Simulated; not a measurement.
# Li: relaxed, then solved by several methods

What cell, bands and charges does Li have, and do the methods agree? Methods of this session: PAW, LAPW, crystal datasets and norm-conserving. Its runs: relaxed (PAW); the reference run (LAPW, PAW, crystal datasets and norm-conserving); no relativity (LAPW); spin-orbit coupling on (LAPW and PAW).

Computed with an electronic-structure code (DFT PBE, with the methods named in each step, unless a step's input says otherwise).

### 1 The system as given

It takes space group Im-3m (No. 229, cubic). The conventional cell has a = 3.509 Å, b = 3.509 Å, c = 3.509 Å, α = 90.00°, β = 90.00°, γ = 90.00°. Around Li (site symmetry m-3m) lie 8 Li at 3.04 Å.

As a file:

```
Li
1.0
    -1.75465    1.75465    1.75465
     1.75465   -1.75465    1.75465
     1.75465    1.75465   -1.75465
Li
1
Cartesian
  0.0000 0.0000 0.0000
```

### 2 Relaxed, PAW

File input.yaml:

```yaml
crystal:
  lattice:
    - [-1.75465, 1.75465, 1.75465]
    - [1.75465, -1.75465, 1.75465]
    - [1.75465, 1.75465, -1.75465]
  atoms:
    - { symbol: Li, position: [0.0, 0.0, 0.0] }
kpoints:
  mp_grid: { grid: [20, 20, 20] }
scf:
  occupations: { method: fermi_dirac, width: 0.05 }
hamiltonian:
  xc: pbe
  pseudopotentials: { kind: paw }
output:
  forces: true
  stress: true
relax:
  f_tol: 0.003
  max_steps: 80
  cell: {}
```

Launch:

```sh
> dft run input.yaml --threads 1 --pin off --max-ram 3072MiB --backend cpu --events-out ev --progress --plain --runs-dir out
```

Further steps of the session: The relaxed cell, LAPW; The relaxed cell, PAW; The relaxed cell, crystal datasets; The relaxed cell, norm-conserving; No relativity, LAPW; Spin-orbit coupling on, LAPW; Spin-orbit coupling on, PAW.

What does the calculation give? Wanted: volume, relaxed; gap.

As calculated:

| quantity | value |
| --- | --- |
| volume, relaxed (PAW) | 20.195 Å³/atom, Im-3m |
| gap (LAPW) | none |

**Reading.** Relaxing changes the volume by -6.5 %, to 20.19 Å³/atom. The count of 3 electrons in bands leaves a band partly filled, so there is no gap. PAW lies less than 0.01 GPa from LAPW in pressure. No relativity moves the pressure by less than 0.01 GPa. Spin-orbit coupling on moves the pressure by less than 0.01 GPa.

Cost: 8 timed runs behind this took 2.2 to 20 s of wall time each (median 4.8 s), on one thread of Arm Neoverse V1. The hosts were shared, so the times are rough. The program was a development build.
